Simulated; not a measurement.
# 6 CO2 in a periodic box: molecular dynamics, part 2 of 2

Purpose: to see how the packed molecules move, order and perhaps react. The start is relaxed first. Runs: 300 steps of 1 fs under a Langevin thermostat at 1000 K; 400 steps of 1 fs under a Nosé-Hoover thermostat at 1000 K. The molecules were packed at random to 1.107 g/cm³.

DFT PBE+D3(BJ), plane waves, PAW, scalar-relativistic, no spin polarisation. The steps go on from the part before.

## (7) Snapshots as a file

Extended XYZ, with forces in eV/Å:

```xyz
18
Lattice="7.343 0.000 0.000 0.000 7.343 0.000 0.000 0.000 7.343" Properties=species:S:1:pos:R:3:forces:R:3 pbc="T T T" time_fs=50.0 T=837 dE=0.9933
C     2.124    2.614    3.148    0.940   -0.563   -2.055
O     1.665    2.015    2.228   -0.161    0.750    1.578
O     2.785    3.224    3.897   -0.621   -0.084    0.351
C     4.792    1.266    6.630   -0.462    1.612   -1.171
O     4.290    1.587    7.636    0.153   -0.701    0.704
O     5.180    1.208    5.523    0.237   -0.859    0.385
C     0.704    7.307    6.054    0.881   -0.075    1.008
O     1.437    7.059    5.190    0.311    0.038   -0.749
O     0.143    7.514    7.044   -1.180    0.245    0.772
C     1.519    3.613    6.546   -1.764   -1.470   -1.236
O     2.147    4.329    7.164    2.242    2.183    1.823
O     0.818    2.913    5.937   -0.454   -0.719   -0.550
C     6.255    3.992    1.818    0.992    1.393   -2.526
O     5.880    3.672    2.864   -0.316   -0.487    0.772
O     6.660    4.406    0.769   -0.828   -0.944    1.804
C     0.614    6.608    2.870   -2.114    2.679   -1.227
O     1.727    6.302    2.881    1.181   -1.487   -0.305
O    -0.435    7.160    2.741    0.963   -1.509    0.622
18
Lattice="7.343 0.000 0.000 0.000 7.343 0.000 0.000 0.000 7.343" Properties=species:S:1:pos:R:3:forces:R:3 pbc="T T T" time_fs=100.0 T=1102 dE=0.9178
C     2.147    2.433    2.836    0.067   -1.434   -1.840
O     1.434    1.970    1.982    1.081    1.520    2.152
O     2.989    2.779    3.583   -1.366    0.042   -0.279
C     4.562    1.213    6.698   -0.906   -0.326   -2.275
O     4.133    1.323    7.793    0.937   -0.034   -0.759
O     4.795    1.085    5.524    0.013    0.354    2.997
C     0.943    7.364    6.036    1.812   -0.055   -0.281
O     1.890    7.138    5.382   -0.341   -0.135   -0.354
O     0.114    7.629    6.791   -1.527    0.232    0.831
C     1.480    3.743    6.452   -0.204    1.027   -0.440
O     2.455    4.144    6.990   -1.074   -0.869   -0.414
O     0.487    3.488    5.853    1.318   -0.161    0.819
C     6.100    4.142    2.129    0.530    0.980   -3.243
O     5.466    3.584    2.908   -0.402   -0.671    1.748
O     6.609    4.664    1.189   -0.128   -0.887    1.085
C     0.890    6.552    2.550    1.046    1.044    0.166
O     2.075    6.496    2.594   -1.564   -0.546   -0.290
O    -0.269    6.745    2.533    0.708   -0.080    0.377
18
Lattice="7.343 0.000 0.000 0.000 7.343 0.000 0.000 0.000 7.343" Properties=species:S:1:pos:R:3:forces:R:3 pbc="T T T" time_fs=150.0 T=681 dE=0.9601
C     1.870    2.434    2.728    3.641   -2.217    3.147
O     0.973    2.348    2.007   -1.219    0.850   -1.071
O     2.785    2.224    3.498   -2.508    1.484   -2.004
C     4.378    1.234    6.770    0.037   -0.117    1.230
O     4.063    1.259    7.895   -0.282    0.068    0.400
O     4.736    1.189    5.676    0.428    0.030   -1.618
C     1.030    7.507    6.310    1.246    0.140    0.231
O     2.033    7.242    5.800    1.192   -0.843   -1.422
O     0.154    7.863    6.952   -2.588    0.607    1.182
C     1.682    3.777    6.208   -3.309    1.452   -0.662
O     2.584    3.767    6.955    0.056   -0.435   -0.646
O     0.645    3.947    5.596    3.276   -0.943    1.238
C     5.535    4.392    1.769    1.763    0.045   -3.095
O     5.204    3.747    2.681   -0.379    0.513    0.434
O     5.980    4.857    0.745   -1.375   -0.578    2.554
C     0.969    6.614    2.581   -3.333   -1.204    0.838
O     2.057    6.711    2.181    0.428    0.270   -0.083
O    -0.161    6.410    2.954    2.926    0.877   -0.652
18
Lattice="7.343 0.000 0.000 0.000 7.343 0.000 0.000 0.000 7.343" Properties=species:S:1:pos:R:3:forces:R:3 pbc="T T T" time_fs=200.0 T=1010 dE=1.5214
C     1.729    2.127    2.728   -2.088    0.419   -1.218
O     0.826    2.453    2.010    1.995   -0.305    1.268
O     2.527    1.727    3.479    0.260    0.629    0.088
C     4.271    1.264    6.888    0.425    0.020    2.751
O     4.038    1.395    8.058    0.105   -0.236   -2.380
O     4.637    1.106    5.794   -0.259    0.070   -0.386
C     0.913    7.600    6.251   -1.847    2.410    2.495
O     1.874    7.405    5.668    2.372   -1.781   -2.145
O     0.104    8.094    6.944   -0.721   -0.898   -0.252
C     1.434    3.397    5.931   -6.671    3.851   -3.239
O     2.287    3.159    6.615    4.565   -1.926    2.837
O     0.466    3.886    5.402    2.073   -1.691    0.317
C     5.427    4.368    1.286    0.233   -3.775    5.571
O     5.334    3.715    2.330   -0.171    2.783   -4.000
O     5.679    4.915    0.305   -0.104    1.056   -1.481
C     0.813    6.733    2.582    5.364    0.679   -2.835
O     1.860    6.952    1.991   -3.508   -0.983    1.521
O    -0.126    6.487    3.186   -2.023   -0.324    1.088
18
Lattice="7.343 0.000 0.000 0.000 7.343 0.000 0.000 0.000 7.343" Properties=species:S:1:pos:R:3:forces:R:3 pbc="T T T" time_fs=250.0 T=1257 dE=1.5586
C     1.788    2.364    2.615   -2.478    0.230   -3.928
O     1.100    2.785    1.726    1.361    0.201    2.118
O     2.405    1.692    3.313    1.279   -0.092    1.881
C     4.412    1.334    7.020   -0.097   -0.274    3.957
O     4.165    1.396    8.213    0.156   -0.577   -4.179
O     4.792    1.228    5.921   -0.424    0.141   -0.100
C     0.839    7.902    5.986    1.803   -2.004   -1.083
O     1.578    7.280    5.311   -0.574    0.481    0.657
O     0.166    8.512    6.695   -1.416    0.571    0.988
C     1.278    3.135    5.828    1.965    1.057    1.090
O     2.272    2.837    6.351    1.041   -0.789    0.290
O     0.376    3.663    5.370   -2.502    0.579   -1.863
C     6.004    3.975    0.900    1.759    1.748   -0.871
O     5.466    3.311    1.690   -0.080    0.284    0.061
O     6.630    4.686    0.164   -1.558   -1.227    1.387
C     0.724    6.431    2.550    0.090    0.562    1.435
O     1.432    6.936    1.755   -0.681   -0.831   -0.021
O     0.097    6.058    3.486    0.358   -0.060   -1.821
18
Lattice="7.343 0.000 0.000 0.000 7.343 0.000 0.000 0.000 7.343" Properties=species:S:1:pos:R:3:forces:R:3 pbc="T T T" time_fs=300.0 T=1175 dE=1.4198
C     1.901    2.103    2.477    2.094   -4.351    3.845
O     1.139    2.486    1.698   -0.089    1.056   -0.680
O     2.526    1.436    3.304   -1.764    3.260   -2.838
C     4.457    1.283    7.061    3.134    3.667   -7.863
O     4.160    0.751    7.994   -1.949   -2.811    5.223
O     4.857    1.781    6.036   -1.200   -1.023    2.479
C     0.656    7.568    5.915   -2.376    2.858    1.604
O     1.255    6.798    5.325    1.722   -2.035   -1.126
O    -0.005    8.402    6.440    1.031   -1.114   -0.196
C     1.472    3.285    5.874    4.325   -0.819    2.280
O     2.496    2.952    6.471   -4.096    1.196   -2.135
O     0.551    3.684    5.295   -0.276   -0.207   -0.505
C     6.404    3.794    0.929   -1.586   -0.422    1.278
O     5.663    3.184    1.611    0.487    0.107   -0.552
O     7.083    4.488    0.298    0.583    0.610   -0.547
C     0.873    5.998    2.366    0.253    1.197   -0.679
O     1.424    6.694    1.616    0.667    0.239   -0.771
O     0.265    5.398    3.134   -0.956   -1.407    1.181
```

Reading of run 1. Against a set 1000 K the second half averages 1054 K with a spread of 215 K (in equilibrium 18 atoms would scatter by about 192 K, over a far longer run). Over the second half O atoms stand 1.2 Å (root mean square) from where they began, and the farthest move is 1.9 Å.

## (8) Run 2

400 steps of 1 fs under a Nosé-Hoover thermostat at 1000 K, starting from the last frame of an earlier run, with new velocities.

The input, input.yaml:

```yaml
accuracy: low
crystal:
  lattice:
    - [7.34342, 0.0, 0.0]
    - [0.0, 7.34342, 0.0]
    - [0.0, 0.0, 7.34342]
  atoms:
    - { symbol: C, position: [0.2589201, 0.28633002, 0.33732177] }
    - { symbol: O, position: [0.15517097, 0.33855571, 0.23115567] }
    - { symbol: O, position: [0.3439666, 0.1955807, 0.44990399] }
    - { symbol: C, position: [0.60696273, 0.17475237, 0.96155049] }
    - { symbol: O, position: [0.56650838, 0.10227026, 1.08858311] }
    - { symbol: O, position: [0.66147462, 0.24257545, 0.82191972] }
    - { symbol: C, position: [0.0893105, 1.03052549, 0.80543314] }
    - { symbol: O, position: [0.17087424, 0.92569058, 0.72515635] }
    - { symbol: O, position: [-0.00070052, 1.14413029, 0.87693788] }
    - { symbol: C, position: [0.20042372, 0.44740582, 0.7998916] }
    - { symbol: O, position: [0.33992473, 0.4020399, 0.88117087] }
    - { symbol: O, position: [0.0749919, 0.50163937, 0.72112318] }
    - { symbol: C, position: [0.87201945, 0.5166311, 0.12655489] }
    - { symbol: O, position: [0.77118244, 0.43358441, 0.21933649] }
    - { symbol: O, position: [0.96454138, 0.61115538, 0.04059604] }
    - { symbol: C, position: [0.11885801, 0.81684897, 0.32221929] }
    - { symbol: O, position: [0.19392244, 0.91159433, 0.22013563] }
    - { symbol: O, position: [0.03603091, 0.73506922, 0.42683099] }
basis:
  ecutwfc: 420.0
kpoints:
  mp_grid: { grid: [1, 1, 1] }
hamiltonian:
  xc: pbe
  dispersion: d3bj
scf:
  occupations: { method: fermi_dirac, width: 0.05 }
  lower_state_search: "off"
md:
  timestep: 1
  n_steps: 400
  ensemble: nvt_nose_hoover
  temperature: 1000.0
  initial_velocities: maxwell_boltzmann
  seed: 554389
  nose_hoover: { tau: 100.0, chain_length: 3 }
```

The run is started by

```sh
dft run input.yaml --threads 1 --pin off --max-ram 3072MiB --backend cpu --events-out ev --progress --plain --runs-dir out
```

Log (excerpt; [...] marks lines left out):

```text
Warning: md: disabling space-group detection — thermal motion breaks the input geometry's symmetry, so no spatial operation reduces the k-mesh or symmetrises the density; time reversal is kept, so that k and −k are solved as one point where they differ and the mesh holds both, and exact [...]
Warning: RAYON_NUM_THREADS=1 ignored (pool sized by the plan → 1); use --threads N
[...]
Pseudopotentials: kind: paw
Pseudopotential: C, paw, valence charge 4, recommended cutoff 420 eV (normal), C.paw
Pseudopotential: O, paw, valence charge 6, recommended cutoff 420 eV (normal), O.paw
Functional definition: PBE
[...]
md step     6: t =     6.00 fs  T =  1044.1 K  F+E_penalty+E_count = -8308.70384127 eV  E_kin = 2.294327 eV  conserved = -8306.40989911 eV  (6 SCF iters)
[...]
md step     9: t =     9.00 fs  T =   900.9 K  F+E_penalty+E_count = -8308.37100294 eV  E_kin = 1.979562 eV  conserved = -8306.39211677 eV  (6 SCF iters)
md step    10: t =    10.00 fs  T =   899.4 K  F+E_penalty+E_count = -8308.36781343 eV  E_kin = 1.976432 eV  conserved = -8306.39218890 eV  (9 SCF iters)
md step    11: t =    11.00 fs  T =   959.9 K  F+E_penalty+E_count = -8308.50921272 eV  E_kin = 2.109235 eV  conserved = -8306.40095916 eV  (6 SCF iters)
```

## (9) The output, continued: dynamics from the last frame of the run before

Output, continued (excerpt; [...] marks lines left out):

```text
md step    12: t =    12.00 fs  T =  1026.9 K  F+E_penalty+E_count = -8308.66429167 eV  E_kin = 2.256624 eV  conserved = -8306.40885167 eV  (6 SCF iters)
[...]
md step    24: t =    24.00 fs  T =  1006.1 K  F+E_penalty+E_count = -8308.60523154 eV  E_kin = 2.210862 eV  conserved = -8306.39855800 eV  (5 SCF iters)
[...]
  atom   4  C      2.36994831     2.54161543    -1.05384171
  atom   5  O     -2.30372653    -2.15015251     0.86851087
  atom   6  O      0.11129262    -0.52809308     0.18301082
  atom   7  C     -4.41568555     3.62684025    -3.95406295
  atom   8  O      3.11721341    -1.98165167     2.78281222
[...]
--- MD trajectory: 400 steps, t = 0.0 → 400.0 fs ---
  final state: T = 1300.6 K   F+E_penalty+E_count = -8308.86930004 eV   E_kin = 2.857856 eV
  conserved energy: peak-to-peak 6.910e-2 eV (3.839e-3 eV/atom) over 400.0 fs
```

Wall time 14 min (1 thread of Arm Neoverse V1, shared host); peak memory 0.4 GiB.

## (10) Frames and traces

One step in 29; energies are changes from step 0; msd is the mean square displacement from the start, the centre of mass held:

```csv
time (fs),T (K),potential energy change (meV/atom),conserved energy change (meV/atom),msd O (Å²),msd C (Å²)
0.0,1000,0.0,0.00,0.000,0.000
29.0,1119,-14.8,-0.48,0.084,0.068
58.0,1054,-6.8,-0.57,0.335,0.218
87.0,997,0.9,-0.41,0.678,0.488
116.0,1089,-7.0,-0.37,1.062,0.723
145.0,1141,-5.6,-0.23,1.488,1.032
174.0,1211,-2.4,-0.37,2.022,1.329
203.0,1235,9.6,-0.78,2.623,1.631
232.0,1391,7.2,-1.20,3.175,2.009
261.0,1690,-10.3,-1.33,3.760,2.388
290.0,1678,0.3,-0.99,4.417,2.979
319.0,1512,17.4,-0.69,5.163,3.418
348.0,1429,13.1,-0.34,5.690,4.038
377.0,1347,-0.9,-0.34,6.325,4.219
400.0,1301,-14.9,-0.57,6.782,4.806
```

time (fs), T (K) and a bar:
```
      0.0       1000 ######
     17.0        894 ###
     35.0       1108 ##########
     52.0       1058 ########
     70.0        874 ##
     87.0        997 ######
    104.0        817 
    122.0        963 #####
    139.0       1098 ##########
    157.0       1014 #######
    174.0       1211 ##############
    191.0       1084 #########
    209.0       1098 ##########
    226.0       1195 #############
    243.0       1171 ############
    261.0       1690 ##############################
    278.0       1454 ######################
    296.0       1413 ####################
    313.0       1596 ###########################
    330.0       1233 ##############
    348.0       1429 #####################
    365.0       1271 ################
    383.0       1178 ############
    400.0       1301 #################
```

Pair distribution over the second half of the run:

```csv
r (Å),g O–O,g C–O,g C–C
0.68,0.00,0.00,0.00
0.84,0.00,0.00,0.00
1.00,0.00,1.05,0.00
1.16,0.00,20.09,0.00
1.32,0.00,2.74,0.00
1.48,0.00,0.00,0.00
1.64,0.00,0.00,0.00
1.80,0.00,0.00,0.00
1.96,0.00,0.00,0.00
2.12,0.00,0.02,0.00
2.28,1.99,0.07,0.00
2.44,1.62,0.04,0.00
2.60,0.54,0.21,0.00
2.76,0.64,0.17,0.04
2.92,0.93,0.25,0.25
3.08,1.28,0.42,0.38
3.24,1.12,0.82,0.64
3.40,0.96,1.46,1.08
3.56,1.04,1.69,1.82
```

First peaks of g(r) (not always the tallest), and, where a minimum follows, the mean number of second-named atoms round a first-named one up to the next minimum:

```csv
pair,peak (Å),height,minimum (Å),neighbours
O–O,2.36,2.9,2.52,1.2
C–O,1.16,20.1,1.48,2.0
```

## (11) Snapshots as a file

Extended XYZ, with forces in eV/Å:

```xyz
18
Lattice="7.343 0.000 0.000 0.000 7.343 0.000 0.000 0.000 7.343" Properties=species:S:1:pos:R:3:forces:R:3 pbc="T T T" time_fs=67.0 T=872 dE=0.2959
C     2.069    2.057    3.060   -5.904    4.239   -8.923
O     1.419    2.513    2.075    3.450   -2.551    4.491
O     2.554    1.768    4.025    2.874   -2.210    3.884
C     4.674    1.333    6.661   -1.323   -1.163    3.271
O     4.203    0.735    7.602    1.054    1.038   -2.625
O     5.153    2.017    5.857    0.154    0.003   -0.783
C     0.663    7.179    6.014    0.570    4.531    0.614
O     0.958    6.128    5.665   -0.084   -2.073   -0.495
O     0.558    8.341    6.268   -0.546   -2.106   -0.094
C     1.740    3.732    5.581   -6.008   -1.522   -4.693
O     2.720    3.900    6.060    6.689    1.384    4.412
O     0.851    3.498    4.853   -0.989    0.301    0.747
C     5.778    3.543    1.359    0.036   -0.384    0.110
O     5.165    2.913    2.150    0.597    0.849   -0.769
O     6.402    4.129    0.547   -0.628   -0.379    0.622
C     0.790    6.082    2.051   -0.761    0.039   -0.388
O     1.298    6.756    1.244    0.621    0.112    0.052
O     0.171    5.435    2.797    0.199   -0.110    0.568
18
Lattice="7.343 0.000 0.000 0.000 7.343 0.000 0.000 0.000 7.343" Properties=species:S:1:pos:R:3:forces:R:3 pbc="T T T" time_fs=133.0 T=877 dE=0.4315
C     2.375    1.849    3.190    6.593   -6.504    9.727
O     1.889    2.424    2.408   -4.831    5.143   -7.522
O     2.979    1.272    4.076   -2.000    1.079   -2.443
C     4.796    1.325    6.267   -2.101   -1.538    1.442
O     4.155    0.581    6.953    1.442    1.218   -1.036
O     5.339    2.088    5.585    0.779    0.305   -0.364
C     0.718    7.266    6.040   -2.260   -7.893   -0.524
O     0.327    6.077    5.903    1.358    5.740    0.234
O     1.119    8.304    6.272    0.625    2.497    0.124
C     1.838    4.186    5.462    6.622    1.448    1.952
O     2.911    4.604    5.906   -4.144   -0.823   -1.078
O     1.054    3.562    4.911   -2.391   -0.739   -0.808
C     5.163    3.374    1.733    0.747    0.375   -1.246
O     4.780    2.869    2.694   -0.645   -0.606    1.675
O     5.585    3.824    0.746    0.155    0.437   -0.538
C     0.667    6.222    1.896    0.126   -1.559    0.591
O     1.432    6.723    1.149   -0.843   -0.043    0.948
O    -0.002    5.583    2.646    0.768    1.462   -1.134
18
Lattice="7.343 0.000 0.000 0.000 7.343 0.000 0.000 0.000 7.343" Properties=species:S:1:pos:R:3:forces:R:3 pbc="T T T" time_fs=200.0 T=899 dE=0.9173
C     2.655    1.216    3.191   -3.305    8.083   -6.592
O     2.234    2.178    2.470    1.537   -4.607    4.171
O     3.150    0.287    3.583    1.724   -3.399    2.448
C     4.914    1.246    5.902    5.819    5.593   -4.378
O     4.220    0.517    6.375   -4.144   -3.691    2.961
O     5.707    1.964    5.331   -2.277   -1.239    1.664
C     0.404    7.573    6.036    7.279    4.787    0.308
O    -0.610    7.116    6.034   -4.997   -4.089    0.094
O     1.413    8.217    6.073   -1.505   -1.516   -0.201
C     2.320    4.380    5.405   -5.698   -2.177    0.222
O     3.158    5.080    5.812    0.476   -0.326   -0.602
O     1.248    3.759    5.192    5.246    2.547    0.367
C     4.777    3.386    2.040   -0.119   -0.009    0.934
O     4.790    3.189    3.206    0.103    0.372   -1.285
O     4.747    3.586    0.887    0.104   -0.069    0.120
C     0.665    6.091    2.061    0.921    0.604    0.392
O     1.691    6.478    1.648   -0.138   -0.349   -0.709
O    -0.315    5.787    2.601   -1.026   -0.516    0.086
18
Lattice="7.343 0.000 0.000 0.000 7.343 0.000 0.000 0.000 7.343" Properties=species:S:1:pos:R:3:forces:R:3 pbc="T T T" time_fs=267.0 T=1558 dE=0.1727
C     2.995    0.604    2.874    0.553   -3.908    1.821
O     2.237    1.485    2.669    1.200   -0.580   -0.112
O     3.591   -0.423    3.217   -1.789    4.477   -1.765
C     4.798    1.658    5.624   -4.801   -5.939    3.139
O     3.988    0.828    6.072    3.200    3.956   -1.832
O     5.656    2.295    5.230    1.891    1.969   -1.033
C     0.635    7.582    6.258   -3.542   -1.404    0.554
O    -0.261    6.901    6.660    1.757    0.562   -0.110
O     1.314    8.356    5.746    1.573    0.905   -0.505
C     2.640    4.634    5.574   -0.327    2.163   -0.186
O     3.439    5.461    5.684    2.244    0.243    0.592
O     1.629    4.122    5.391   -1.950   -2.529   -0.296
C     4.477    3.699    2.163    0.452    1.137    1.458
O     4.981    4.120    3.151   -0.805   -1.027   -1.323
O     3.937    3.343    1.190    0.133   -0.230   -0.299
C     0.388    5.762    2.127   -0.282    0.697   -0.173
O     1.423    5.652    1.614    1.087   -0.553   -0.411
O    -0.647    5.985    2.600   -0.593    0.061    0.481
18
Lattice="7.343 0.000 0.000 0.000 7.343 0.000 0.000 0.000 7.343" Properties=species:S:1:pos:R:3:forces:R:3 pbc="T T T" time_fs=333.0 T=1631 dE=-0.0426
C     3.240    0.034    2.786   -7.637    4.039    0.412
O     2.169    0.559    2.832    1.321   -0.884   -0.463
O     4.260   -0.397    2.857    6.256   -2.497    0.023
C     4.713    2.008    5.594    2.770    3.443   -1.307
O     3.794    1.445    6.000   -1.174   -1.438    0.572
O     5.573    2.752    5.201   -1.641   -2.044    0.777
C     0.668    7.591    6.364    1.287   -0.695   -1.040
O     0.773    6.727    7.203   -0.560    2.605   -2.120
O     0.718    8.338    5.419   -0.608   -1.763    2.916
C     2.943    4.979    5.765   -2.440   -0.745   -1.577
O     3.889    5.648    5.888    0.520    0.000    0.657
O     1.942    4.394    5.467    1.947    0.718    0.928
C     4.006    3.908    2.114   -0.605   -1.362   -0.833
O     4.680    4.490    2.844    0.939    0.689    1.068
O     3.356    3.249    1.399   -0.191    0.070   -0.339
C     0.215    5.465    2.079   -1.462   -0.440   -0.691
O     0.554    4.420    1.632    0.282    1.122    0.824
O    -0.312    6.463    2.419    0.995   -0.818    0.192
18
Lattice="7.343 0.000 0.000 0.000 7.343 0.000 0.000 0.000 7.343" Properties=species:S:1:pos:R:3:forces:R:3 pbc="T T T" time_fs=400.0 T=1301 dE=-0.2687
C     3.523    0.070    2.759    2.440    2.716   -0.939
O     2.407   -0.092    3.066    0.280   -0.799    0.200
O     4.607    0.501    2.436   -2.525   -1.825    0.831
C     4.616    2.415    5.611    2.370    2.542   -1.054
O     3.695    1.836    5.952   -2.304   -2.150    0.869
O     5.473    3.139    5.263    0.111   -0.528    0.183
C     0.863    7.568    6.234   -4.416    3.627   -3.954
O     1.721    7.257    6.897    3.117   -1.982    2.783
O     0.053    8.100    5.529    1.102   -1.603    1.244
C     3.228    5.304    5.844    2.681   -0.659    1.459
O     4.218    5.736    6.362   -2.094   -0.037   -1.123
O     2.384    4.624    5.403   -0.492    0.699   -0.335
C     3.601    3.593    1.995    0.264   -0.304    0.192
O     4.383    4.012    2.761   -0.735    0.238   -0.187
O     2.847    3.114    1.236   -0.055    0.245    0.029
C    -0.186    4.969    2.103    0.366   -1.294    1.306
O    -0.460    3.815    2.251    0.610    2.088   -0.889
O     0.171    6.095    2.123   -0.722   -0.973   -0.613
```

On run 2: Against a set 1000 K the second half averages 1286 K with a spread of 220 K (in equilibrium 18 atoms would scatter by about 198 K, over a far longer run). The conserved energy strays from its start by at most 2.51 meV/atom, 1.8 % of the mean kinetic energy, so a step of 1 fs is short enough over this time. Over the second half O atoms stand 2.2 Å (root mean square) from where they began, and the farthest move is 4.6 Å.

## (12) What came out

The summary covers parts 1 to 2.

| quantity | value |
| --- | --- |
| relaxation of the start | 10 moves, 1.488 eV lower |
| run 1: length | 300 steps of 1 fs |
| run 1: temperature, first and last step | 944 and 1175 K |
| run 1: temperature, second half | mean 1054 K, from 624 to 1620 K |
| run 1: potential energy, second half | +89 meV/atom from this run's first step |
| run 1: mean square displacement, second half | O 1.3, C 0.541 Å² |
| run 2: length | 400 steps of 1 fs |
| run 2: temperature, first and last step | 1000 and 1301 K |
| run 2: temperature, second half | mean 1286 K, from 806 to 1767 K |
| run 2: potential energy, second half | +29 meV/atom from this run's first step |
| run 2: largest change of the conserved energy | 2.51 meV/atom |
| run 2: mean square displacement, second half | O 4.7, C 3.1 Å² |

**Reading.** Mean temperatures of the second halves: 1054 K, 1286 K. In the last run: over the second half O atoms stand 2.2 Å (root mean square) from where they began, and the farthest move is 4.6 Å. 400 fs on 18 atoms is far too short and small for converged averages. The settings are cheap ones for dynamics (low accuracy level or one k-point).
